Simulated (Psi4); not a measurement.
# A workflow on ZrO2 (zirconia)

Wanted: a geometry optimisation (B3LYP-D3(BJ)/STO-3G), then the harmonic vibrations, then the excited states (TDA-B3LYP/STO-3G) of ZrO2 (zirconia). 

The results are computed with Psi4 1.11.

**1. The structure to begin with**

ZrO2: 3 atoms, total charge 0, spin state singlet. As SMILES, `[O]=[Zr]=[O]`. Geometry: relaxed at PBE0-D4/def2-TZVP. The run starts from this shape.

Bond lengths: O1–Zr2 1.761 Å, Zr2–O3 1.761 Å. Angles: O1–Zr2–O3 107.9°.

**2. A structure relaxation at B3LYP-D3(BJ)/STO-3G (run 1)**

job.in

```
memory 1.6 GB

molecule mol {
  O
  Zr 1 R2
  O 2 R3 1 A3

  R2 = 1.76137
  R3 = 1.761356
  A3 = 107.92594
  symmetry c1
}

set basis STO-3G
set geom_maxiter 60
set scf_type pk

e = opt('b3lyp-d3(bj)')
```

Command:

```sh
psi4 -i job.in -o job.out -n 1
```

job.out:

```text
[...]
  Running in c1 symmetry.
[...]
  Nuclear repulsion =  204.168260848973375
[...]
  Multiplicity = 1
[...]
  Nalpha       = 28
  Nbeta        = 28
[...]
    Number of basis functions: 37
[...]
   @RKS iter   1: -3652.64858897632985   -1.06918e+00   1.88147e-02 ADIIS/DIIS
[...]
   @RKS iter   7: -3653.06766031177813   -4.09273e-12   2.57223e-09 DIIS
[...]
  @RKS Final Energy: -3653.06766031177813
   => Energetics <=
    Nuclear Repulsion Energy =            193.0910079993734030
    One-Electron Energy =               -5447.6990357656250126
    Two-Electron Energy =                1705.9339195173638473
    DFT Exchange-Correlation Energy =    -104.3905499222423572
    Empirical Dispersion Energy =          -0.0030021406480714
    VV10 Nonlocal Energy =                  0.0000000000000000
    Total Energy =                      -3653.0676603117781269
[...]
 Multipole Moments:
 ------------------------------------------------------------------------------------
     Multipole            Electronic (a.u.)      Nuclear  (a.u.)        Total (a.u.)
 ------------------------------------------------------------------------------------
 L = 1.  Multiply by 2.5417464519 to convert [e a0] to [Debye]
 Dipole X            :         -3.9460531            2.1518370           -1.7942161
 Dipole Y            :         -2.7562819            1.5030385           -1.2532434
 Dipole Z            :          0.0000000            0.0000000            0.0000000
 Magnitude           :                                                    2.1885681
[...]
  -Total Gradient:
     Atom            X                  Y                   Z
    ------   -----------------  -----------------  -----------------
       1        0.000152870850     0.000200101612    -0.000000000000
       2        0.000055215676     0.000037837143    -0.000000000001
       3        0.000239811838     0.000074913483    -0.000000000000
[...]
    Final optimized geometry and variables:
    Molecular point group: c1
    Full point group: Cs
    Geometry (in Angstrom), charge = 0, multiplicity = 1:
    O
    ZR            1          R2
    O             2          R3      1          A3
    A3        =  110.1321367897
    R2        =    1.8609308775
    R3        =    1.8609301206
    Psi4 run time: 0:00:20.75
[...]
```

On the terminal:

```text
Optimizer: Optimization complete!
```

Run time: 23 s. Hardware: 1 thread of AMD EPYC 7R43 (Zen 3), shared host; peak memory 0.28 GiB.

Steps, from the record of the run:

| step | energy from the first frame kept (eV) | largest force (eV/Å) |
| --- | --- | --- |
| 0 | 0.0000 | 7.5416 |
| 1 | -0.3182 | 4.3830 |
| 2 | -0.5832 | 1.0278 |
| 3 | -0.5963 | 0.1819 |
| 4 | -0.5967 | 0.0342 |
| 5 | -0.5967 | 0.0130 |

After the run. Bond lengths: O1–Zr2 1.861 Å, Zr2–O3 1.861 Å. Angles: O1–Zr2–O3 110.1°.

**3. The harmonic vibrations at B3LYP-D3(BJ)/STO-3G (run 2)**

calc.inp

```
memory 1600 MB

molecule {
  O      1.28274042     2.54924999     0.74928586
  Zr     0.67179764    -0.91315157     0.67621204
  O     -2.01566503    -1.62283066    -1.47802094
  units au
  symmetry c1
}

set basis STO-3G
set t 400.0
set scf_type pk
set rotational_symmetry_number 2

energy_value, wavefunction = freq('b3lyp-d3bj', return_wfn=True)
print_variables()
```

Command:

```sh
psi4 -i calc.inp -o calc.out -n 1
```

calc.out:

```text
[...]
  Running in c1 symmetry.
[...]
  Nuclear repulsion =  193.091024691247640
[...]
  Multiplicity = 1
[...]
  Nalpha       = 28
  Nbeta        = 28
[...]
    Number of basis functions: 37
[...]
   @RKS iter   1: -3652.59649345347088   -1.21130e+00   2.01123e-02 ADIIS/DIIS
[...]
   @RKS iter  13: -3653.06766031209463   -2.72848e-12   1.52907e-09 DIIS
[...]
  @RKS Final Energy: -3653.06766031209463
   => Energetics <=
    Nuclear Repulsion Energy =            193.0910175418882204
    One-Electron Energy =               -5447.6990560702997755
    Two-Electron Energy =                1705.9339303490244220
    DFT Exchange-Correlation Energy =    -104.3905499921705768
    Empirical Dispersion Energy =          -0.0030021405372479
    VV10 Nonlocal Energy =                  0.0000000000000000
    Total Energy =                      -3653.0676603120950858
[...]
 Multipole Moments:
 ------------------------------------------------------------------------------------
     Multipole            Electronic (a.u.)      Nuclear  (a.u.)        Total (a.u.)
 ------------------------------------------------------------------------------------
 L = 1.  Multiply by 2.5417464519 to convert [e a0] to [Debye]
 Dipole X            :          3.4990960           -1.9081050            1.5909910
 Dipole Y            :         -3.3052581            1.8024024           -1.5028556
 Dipole Z            :          0.0018665           -0.0010179            0.0008487
 Magnitude           :                                                    2.1885676
[...]
  -Total Gradient:
     Atom            X                  Y                   Z
    ------   -----------------  -----------------  -----------------
       1       -0.000121931517     0.000219643212    -0.000000077689
       2       -0.000048571848     0.000046382523    -0.000000025971
       3       -0.000226661277     0.000109137781    -0.000000108202
[...]
  ==> Harmonic Vibrational Analysis <==
[...]
  Freq [cm^-1]                 272.9770           1008.6066           1021.0404
[...]
  IR activ [km/mol]             6.2345              6.9224             19.5145
[...]
  Total E_0, Enthalpy at 0 [K]                                                        -3653.06241455 [Eh]
[...]
  Total H, Enthalpy at  400.00 [K]                                                    -3653.05635590 [Eh]
[...]
  Total G, Gibbs energy at  400.00 [K]                                                -3653.09944350 [Eh]
[...]
```

Standard output:

```text
Warning: used thermodynamics relations inappropriate for low-frequency modes: ['272.9770']
```

It took 52 s on 1 thread of AMD EPYC 7R43 (Zen 3), shared host; peak memory 0.26 GiB.

**4. The excited states at TDA-B3LYP/STO-3G (save jk yes) (run 3)**

input.dat

```
memory 1600 MB

molecule system {
  0 1
  O
  Zr 1 R2
  O 2 R3 1 A3

  R2 = 1.86093
  R3 = 1.86093
  A3 = 110.13218
  symmetry c1
}

set {
  basis     STO-3G
  reference rks
  save_jk   true
  scf_type  pk
}

from psi4.driver.procrouting.response.scf_response import tdscf_excitations
E, wfn = energy("b3lyp", return_wfn=True)
states = tdscf_excitations(wfn, states=6, tda=True)
```

Command:

```sh
psi4 input.dat output.dat -n 1
```

output.dat:

```text
[...]
  Running in c1 symmetry.
[...]
  Nuclear repulsion =  193.091056854711155
[...]
  Multiplicity = 1
[...]
  Nalpha       = 28
  Nbeta        = 28
[...]
    Number of basis functions: 37
[...]
   @RKS iter   1: -3652.59349159023668   -1.21130e+00   2.01123e-02 ADIIS/DIIS
[...]
   @RKS iter   9: -3653.06465817034587   -2.19097e-08   9.35595e-07 DIIS
[...]
  @RKS Final Energy: -3653.06465817034587
   => Energetics <=
    Nuclear Repulsion Energy =            193.0910568547111552
    One-Electron Energy =               -5447.6989732534475479
    Two-Electron Energy =                1705.9338266422180368
    DFT Exchange-Correlation Energy =    -104.3905684138277934
    Empirical Dispersion Energy =           0.0000000000000000
    VV10 Nonlocal Energy =                  0.0000000000000000
    Total Energy =                      -3653.0646581703454103
[...]
 Multipole Moments:
 ------------------------------------------------------------------------------------
     Multipole            Electronic (a.u.)      Nuclear  (a.u.)        Total (a.u.)
 ------------------------------------------------------------------------------------
 L = 1.  Multiply by 2.5417464519 to convert [e a0] to [Debye]
 Dipole X            :         -0.0000000            0.0000000           -0.0000000
 Dipole Y            :          0.0000000            0.0000000            0.0000000
 Dipole Z            :          4.8133389           -2.6247888            2.1885501
 Magnitude           :                                                    2.1885501
[...]
**********                               WARNING                                **********
**********       The names of excited state variables changed between 1.5       **********
[...]
**********                               WARNING                                **********
**********  Length-gauge rotatory strengths are **NOT** gauge-origin invariant  **********
[...]
                                    Excitation Energy         Total Energy        Oscillator Strength             Rotatory Strength
[...]
Excited State    1 (1 A):   0.05895 au   772.96 nm f = 0.0004
[...]
Excited State    3 (1 A):   0.11276 au   404.07 nm f = 0.0001
[...]
Excited State    4 (1 A):   0.11408 au   399.42 nm f = 0.0060
[...]
Excited State    5 (1 A):   0.11978 au   380.41 nm f = 0.0000
[...]
Excited State    6 (1 A):   0.13715 au   332.22 nm f = 0.0000
[...]
**********                               WARNING                                **********
**********       The names of excited state variables changed between 1.5       **********
[...]
```

Wall time 11 s (1 thread of AMD EPYC 7R43 (Zen 3), shared host); peak memory 0.25 GiB.

The roots found:

```
excited state  energy (eV)  strength  label
            1        1.604    0.0004    A 1
            2        2.673    0.0001    A 1
            3        3.068    0.0001    A 1
            4        3.104    0.0060    A 1
            5        3.259    0.0000    A 1
            6        3.732    0.0000    A 1
```

**5. Outcome**

```
                                                                          quantity             value
                               run 1, B3LYP-D3(BJ)/STO-3G: total energy at the end    -3653.06766 Eh
                                         run 1, B3LYP-D3(BJ)/STO-3G: dipole moment            5.56 D
                                           run 1, B3LYP-D3(BJ)/STO-3G: HOMO energy          -2.41 eV
                                           run 1, B3LYP-D3(BJ)/STO-3G: LUMO energy           0.47 eV
                                         run 1, B3LYP-D3(BJ)/STO-3G: HOMO–LUMO gap           2.88 eV
                                     run 1, B3LYP-D3(BJ)/STO-3G: dispersion energy      -7.88 kJ/mol
                            run 2, B3LYP-D3(BJ)/STO-3G: lowest harmonic wavenumber          273 cm⁻¹
                           run 2, B3LYP-D3(BJ)/STO-3G: highest harmonic wavenumber         1021 cm⁻¹
                                     run 2, B3LYP-D3(BJ)/STO-3G: zero-point energy       13.8 kJ/mol
run 2, B3LYP-D3(BJ)/STO-3G: ideal-gas entropy at 400 K (symmetry number 2 as used)  67.6 cal/(mol K)
                        run 3, TDA-B3LYP/STO-3G: ground-state or mean-field energy    -3653.06466 Eh
                  run 3, TDA-B3LYP/STO-3G: dipole moment (B3LYP Kohn–Sham density)            5.56 D
                   run 3, TDA-B3LYP/STO-3G: HOMO energy (B3LYP Kohn–Sham orbitals)          -2.41 eV
                   run 3, TDA-B3LYP/STO-3G: LUMO energy (B3LYP Kohn–Sham orbitals)           0.47 eV
                 run 3, TDA-B3LYP/STO-3G: HOMO–LUMO gap (B3LYP Kohn–Sham orbitals)           2.88 eV
                                 run 3, TDA-B3LYP/STO-3G: lowest excitation energy           1.60 eV
```

What this shows: The optimisation (run 1, B3LYP-D3(BJ)/STO-3G) took 6 steps and changed the energy by -0.597 eV. Relativity is left out (run 1, B3LYP-D3(BJ)/STO-3G) although the molecule holds a heavy atom. All 3 modes (run 2, B3LYP-D3(BJ)/STO-3G) are real, so the shape is a minimum at this level. Relativity is left out (run 2, B3LYP-D3(BJ)/STO-3G) although the molecule holds a heavy atom. Excitation energies in a minimal basis are rough. Roots above 2.4 eV lie over the negative of the HOMO energy, where those of Rydberg kind are poorly described; valence roots are less touched.
